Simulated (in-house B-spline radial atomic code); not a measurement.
# Cf⁴⁴⁺: excited configurations in jj coupling

How much energy does it take to promote electrons of Cf⁴⁴⁺ to other shells? Each configuration is solved by itself and compared with the reference.

The numbers are computed with in-house B-spline radial atomic code version 1 (Dirac-Hartree-Fock, average of configuration, Fermi nucleus, basis-set limit), except any that are marked as measured or tabulated.

### 1 The system

- element: californium (Z = 98)
- charge: +44
- electrons: 54
- configuration: 1s2 2s2 2p6 3s2 3p6 3d10 4s2 4p6 4d10 4f-6 4f+2
- Hamiltonian: Dirac-Coulomb
- nucleus: Fermi, rms radius 5.843 fm

In configurations, a minus sign after the shell means j = l − 1/2 and a plus sign j = l + 1/2; the count of electrons follows.

Settings, as recorded:

```ini
Z = 98
electrons = 54.0
configuration = 1s2 2s2 2p6 3s2 3p6 3d10 4s2 4p6 4d10 4f-6 4f+2
hamiltonian = dirac
method = hf
spin_polarised = False
nucleus = fermi
rms_radius = 5.843482606682491
mass_number = 251
atomic_mass = 251.079587171
speed_of_light = 137.035999084
```

The reference is known from an earlier run: -31902.442584 hartree in all. Up to eight levels, counted from the top:

```csv
orbital,occupation,energy (eV),<r> (bohr)
3d5/2,6,-6075.90,0.1291
4s1/2,2,-3505.23,0.2805
4p1/2,2,-3321.59,0.2767
4p3/2,4,-2942.97,0.3087
4d3/2,4,-2657.93,0.2988
4d5/2,6,-2571.49,0.3086
4f5/2,6,-2218.24,0.2832
4f7/2,2,-2191.49,0.2876
```

### 2 1s2 2s2 2p6 3s2 3p6 3d10 4s2 4p6 4d10 4f-1 4f+6 8p-1

Changes to the settings of step 1:

```diff
@@ -2,3 +2,3 @@
 electrons = 54.0
-configuration = 1s2 2s2 2p6 3s2 3p6 3d10 4s2 4p6 4d10 4f-6 4f+2
+configuration = 1s2 2s2 2p6 3s2 3p6 3d10 4s2 4p6 4d10 4f-1 4f+6 8p-1
 hamiltonian = dirac
```

From the run's result record (rounded, not every field):

```text
{
  "status": "converged",
  "iterations": 8,
  "energy [hartree]": {"total": -31838.7048575, "kinetic": 40662.6305135, "nuclear": -79804.0918217, "coulomb": 7745.89224352, "exact_exchange": -443.135792744},
  "breit [hartree]": {"gaunt": 52.13691, "retardation": -5.414946, "frequency_dependence": -1.364142},
  "qed [hartree]": {"self_energy": 44.76959, "uehling": -12.36433, "wichmann_kroll": 0.7043329},
  "recoil [hartree]": 0.03912376,
  "total_with_corrections [hartree]": -31760.1983133,
  "orbitals [hartree, bohr; first row names the columns]": [
    ["name", "occ", "eps", "<r>"],
    ["1s1/2", 2.0, -5066.9721, 0.0124],
    ["2s1/2", 2.0, -1033.2761, 0.051135],
    ["2p1/2", 2.0, -1000.1497, 0.041054],
    ["2p3/2", 4.0, -806.33539, 0.052092],
    ["3s1/2", 2.0, -319.59068, 0.13296],
    ["3p1/2", 2.0, -304.4603, 0.12443],
    ["3p3/2", 4.0, -258.36921, 0.14377],
    ["3d3/2", 4.0, -234.98158, 0.12343],
    ["3d5/2", 6.0, -226.37287, 0.12922],
    ["4s1/2", 2.0, -130.96908, 0.27952],
    ["4p1/2", 2.0, -123.8469, 0.27576],
    ["4p3/2", 4.0, -110.32523, 0.30703],
    ["4d3/2", 4.0, -99.036815, 0.29776],
    ["4d5/2", 6.0, -96.925774, 0.30613],
    ["4f5/2", 1.0, -83.454648, 0.28098],
    ["4f7/2", 6.0, -82.894475, 0.28473],
    ["8p1/2", 1.0, -20.612223, 1.6207]
  ],
  "sum_r [bohr^k]": {"-1": 814.5735, "1": 11.75299, "2": 5.785305},
  "energy_minus_base [hartree]": 63.7377268,
  "energy_minus_base_with_corrections [hartree]": 63.648113
}
```

It took 0.53 s on 1 thread, shared host.

energy_minus_base is the energy less that of the reference run.

### 3 1s2 2s2 2p6 3s2 3p6 3d10 4s2 4p6 4d-3 4d+6 4f-2 4f+6 8f-1

Changes to the settings of step 2:

```diff
@@ -2,3 +2,3 @@
 electrons = 54.0
-configuration = 1s2 2s2 2p6 3s2 3p6 3d10 4s2 4p6 4d10 4f-1 4f+6 8p-1
+configuration = 1s2 2s2 2p6 3s2 3p6 3d10 4s2 4p6 4d-3 4d+6 4f-2 4f+6 8f-1
 hamiltonian = dirac
```

Result record:

```text
{
  "status": "converged",
  "iterations": 8,
  "energy [hartree]": {"total": -31819.7095159, "kinetic": 40635.0866985, "nuclear": -79755.8355804, "coulomb": 7741.09611543, "exact_exchange": -440.056749504},
  "breit [hartree]": {"gaunt": 52.02954, "retardation": -5.402328, "frequency_dependence": -1.364971},
  "qed [hartree]": {"self_energy": 44.76742, "uehling": -12.36419, "wichmann_kroll": 0.7043145},
  "recoil [hartree]": 0.03909562,
  "total_with_corrections [hartree]": -31741.3006359,
  "orbitals [hartree, bohr; first row names the columns]": [
    ["name", "occ", "eps", "<r>"],
    ["1s1/2", 2.0, -5067.4537, 0.0124],
    ["2s1/2", 2.0, -1033.5731, 0.051128],
    ["2p1/2", 2.0, -1000.4536, 0.041046],
    ["2p3/2", 4.0, -806.64414, 0.052081],
    ["3s1/2", 2.0, -319.54258, 0.13294],
    ["3p1/2", 2.0, -304.45249, 0.12441],
    ["3p3/2", 4.0, -258.30534, 0.14374],
    ["3d3/2", 4.0, -234.97724, 0.12359],
    ["3d5/2", 6.0, -226.33372, 0.12916],
    ["4s1/2", 2.0, -130.87947, 0.27962],
    ["4p1/2", 2.0, -123.63028, 0.27587],
    ["4p3/2", 4.0, -110.28105, 0.30718],
    ["4d3/2", 3.0, -99.127737, 0.29766],
    ["4d5/2", 6.0, -96.910686, 0.3063],
    ["4f5/2", 2.0, -83.303668, 0.28113],
    ["4f7/2", 6.0, -82.832058, 0.2851],
    ["8f5/2", 1.0, -17.419399, 1.8056]
  ],
  "sum_r [bohr^k]": {"-1": 814.0811, "1": 11.92535, "2": 6.520489},
  "energy_minus_base [hartree]": 82.7330684,
  "energy_minus_base_with_corrections [hartree]": 82.5457904
}
```

It took 0.6 s on 1 thread, shared host.

Radial density 4πr²n(r) and radial functions P(r) = rR(r):

```csv
r (bohr),4πr²n,4d5/2,4f7/2,8f5/2
0.00148,51.33,0.0001,0.0000,0.0000
0.00230,81.27,0.0005,0.0000,0.0000
0.00356,117.2,0.0018,0.0000,0.0000
0.00553,148.5,0.0060,0.0001,0.0000
0.00859,156.9,0.0196,0.0003,0.0002
0.0133,141.3,0.0603,0.0016,0.0008
0.0207,143.4,0.1731,0.0076,0.0035
0.0322,184.6,0.4363,0.0336,0.0146
0.0500,176.2,0.8915,0.1300,0.0535
0.0776,159.4,1.2809,0.4191,0.1613
0.120,179.4,0.8171,1.0372,0.3513
0.187,104.9,-0.9087,1.8135,0.4156
0.290,109.4,-2.0612,1.9064,-0.0889
0.451,27.57,-1.1564,0.9765,-0.4827
0.700,0.8369,-0.1660,0.1681,0.5447
1.09,0.2570,-0.0032,0.0050,-0.5064
1.69,0.2696,0.0000,0.0000,0.5190
2.62,0.2467,0.0000,0.0000,0.4967
4.07,3.197e-05,0.0000,0.0000,0.0057
6.32,4.755e-10,0.0000,0.0000,0.0000
```

On the record's full grid the radial density has clear maxima near r = 0.0086, 0.040, 0.097, 0.29, 1.4, 2.1 bohr.

X-ray form factor of the spherical density:

```csv
sinθ/λ (1/Å),f (electrons)
0,54.000
0.1,53.547
0.2,52.457
0.3,51.175
0.4,49.811
0.6,46.246
0.8,41.780
1,37.089
1.4,28.244
1.8,21.717
2.5,15.626
4,9.851
6,5.654
```

### 4 Run with 1s2 2s2 2p6 3s2 3p6 3d10 4s2 4p6 4d-3 4d+6 4f-4 4f+4 7g+1

Changes to the settings of step 3:

```diff
@@ -2,3 +2,3 @@
 electrons = 54.0
-configuration = 1s2 2s2 2p6 3s2 3p6 3d10 4s2 4p6 4d-3 4d+6 4f-2 4f+6 8f-1
+configuration = 1s2 2s2 2p6 3s2 3p6 3d10 4s2 4p6 4d-3 4d+6 4f-4 4f+4 7g+1
 hamiltonian = dirac
```

Result record:

```text
{
  "status": "converged",
  "iterations": 8,
  "energy [hartree]": {"total": -31824.8651399, "kinetic": 40642.8529051, "nuclear": -79783.3635771, "coulomb": 7754.5229985, "exact_exchange": -438.877466362},
  "breit [hartree]": {"gaunt": 52.05857, "retardation": -5.401548, "frequency_dependence": -1.364235},
  "qed [hartree]": {"self_energy": 44.76234, "uehling": -12.3641, "wichmann_kroll": 0.7043092},
  "recoil [hartree]": 0.03911411,
  "total_with_corrections [hartree]": -31746.430685,
  "orbitals [hartree, bohr; first row names the columns]": [
    ["name", "occ", "eps", "<r>"],
    ["1s1/2", 2.0, -5067.1712, 0.0124],
    ["2s1/2", 2.0, -1033.2859, 0.051127],
    ["2p1/2", 2.0, -1000.1708, 0.041046],
    ["2p3/2", 4.0, -806.3531, 0.05208],
    ["3s1/2", 2.0, -319.25736, 0.13294],
    ["3p1/2", 2.0, -304.27564, 0.12445],
    ["3p3/2", 4.0, -257.95159, 0.14372],
    ["3d3/2", 4.0, -234.90209, 0.12372],
    ["3d5/2", 6.0, -225.89758, 0.12908],
    ["4s1/2", 2.0, -130.62419, 0.27967],
    ["4p1/2", 2.0, -123.53994, 0.27586],
    ["4p3/2", 4.0, -109.96528, 0.30732],
    ["4d3/2", 3.0, -99.169204, 0.29744],
    ["4d5/2", 6.0, -96.478566, 0.30663],
    ["4f5/2", 4.0, -83.155391, 0.28117],
    ["4f7/2", 4.0, -82.505185, 0.28533],
    ["7g9/2", 1.0, -21.474622, 1.3409]
  ],
  "sum_r [bohr^k]": {"-1": 814.362, "1": 11.45583, "2": 4.888729},
  "energy_minus_base [hartree]": 77.5774444,
  "energy_minus_base_with_corrections [hartree]": 77.4157413
}
```

It took 0.66 s on 1 thread, shared host.

### 5 1s2 2s2 2p6 3s2 3p6 3d10 4s2 4p6 4d10 4f-1 4f+6 6s1

Changes to the settings of step 4:

```diff
@@ -2,3 +2,3 @@
 electrons = 54.0
-configuration = 1s2 2s2 2p6 3s2 3p6 3d10 4s2 4p6 4d-3 4d+6 4f-4 4f+4 7g+1
+configuration = 1s2 2s2 2p6 3s2 3p6 3d10 4s2 4p6 4d10 4f-1 4f+6 6s1
 hamiltonian = dirac
```

Result record:

```text
{
  "status": "converged",
  "iterations": 8,
  "energy [hartree]": {"total": -31860.3003856, "kinetic": 40690.3272978, "nuclear": -79888.7465334, "coulomb": 7781.53249829, "exact_exchange": -443.413648272},
  "breit [hartree]": {"gaunt": 52.15405, "retardation": -5.417531, "frequency_dependence": -1.363945},
  "qed [hartree]": {"self_energy": 44.80298, "uehling": -12.37379, "wichmann_kroll": 0.7048222},
  "recoil [hartree]": 0.03917682,
  "total_with_corrections [hartree]": -31781.7546262,
  "orbitals [hartree, bohr; first row names the columns]": [
    ["name", "occ", "eps", "<r>"],
    ["1s1/2", 2.0, -5066.2151, 0.0124],
    ["2s1/2", 2.0, -1032.5621, 0.051135],
    ["2p1/2", 2.0, -999.41167, 0.041055],
    ["2p3/2", 4.0, -805.61233, 0.052093],
    ["3s1/2", 2.0, -318.91733, 0.13296],
    ["3p1/2", 2.0, -303.76634, 0.12444],
    ["3p3/2", 4.0, -257.68838, 0.14378],
    ["3d3/2", 4.0, -234.28992, 0.12344],
    ["3d5/2", 6.0, -225.68438, 0.12923],
    ["4s1/2", 2.0, -130.35241, 0.27954],
    ["4p1/2", 2.0, -123.20848, 0.27587],
    ["4p3/2", 4.0, -109.70439, 0.30716],
    ["4d3/2", 4.0, -98.407353, 0.29792],
    ["4d5/2", 6.0, -96.301257, 0.3063],
    ["4f5/2", 1.0, -82.818582, 0.28118],
    ["4f7/2", 6.0, -82.260496, 0.28494],
    ["6s1/2", 1.0, -42.209751, 0.80598]
  ],
  "sum_r [bohr^k]": {"-1": 815.4376, "1": 10.94239, "2": 3.582358},
  "energy_minus_base [hartree]": 42.1421987,
  "energy_minus_base_with_corrections [hartree]": 42.0918002
}
```

Run time: 0.49 s. Hardware: 1 thread, shared host.

### 6 The excitation energies

| net move | configuration | energy above the reference (eV) | with Breit, QED, recoil (eV) | largest <r> (bohr) |
| --- | --- | --- | --- | --- |
| 5×4f5/2 → 4×4f7/2, 6s | 1s2 2s2 2p6 3s2 3p6 3d10 4s2 4p6 4d10 4f-1 4f+6 6s1 | 1146.75 | 1145.38 | 0.806 |
| 5×4f5/2 → 4×4f7/2, 8p1/2 | 1s2 2s2 2p6 3s2 3p6 3d10 4s2 4p6 4d10 4f-1 4f+6 8p-1 | 1734.39 | 1731.95 | 1.62 |
| 4d3/2, 2×4f5/2 → 2×4f7/2, 7g9/2 | 1s2 2s2 2p6 3s2 3p6 3d10 4s2 4p6 4d-3 4d+6 4f-4 4f+4 7g+1 | 2110.99 | 2106.59 | 1.34 |
| 4d3/2, 4×4f5/2 → 4×4f7/2, 8f5/2 | 1s2 2s2 2p6 3s2 3p6 3d10 4s2 4p6 4d-3 4d+6 4f-2 4f+6 8f-1 | 2251.28 | 2246.19 | 1.81 |

**Reading.** The lowest of them is 5×4f5/2 → 4×4f7/2, 6s at 1146.75 eV and the highest 4d3/2, 4×4f5/2 → 4×4f7/2, 8f5/2 at 2251.28 eV. Koopmans' estimate of the ionisation threshold is 2191.49 eV; 1 configuration exceeds it by over 2 % and could autoionise. Two partly filled shells share a symmetry and can mix in the average, which may lower the energy, for: 4d3/2, 4×4f5/2 → 4×4f7/2, 8f5/2. These are averages over configurations, without correlation, not spectroscopic levels.
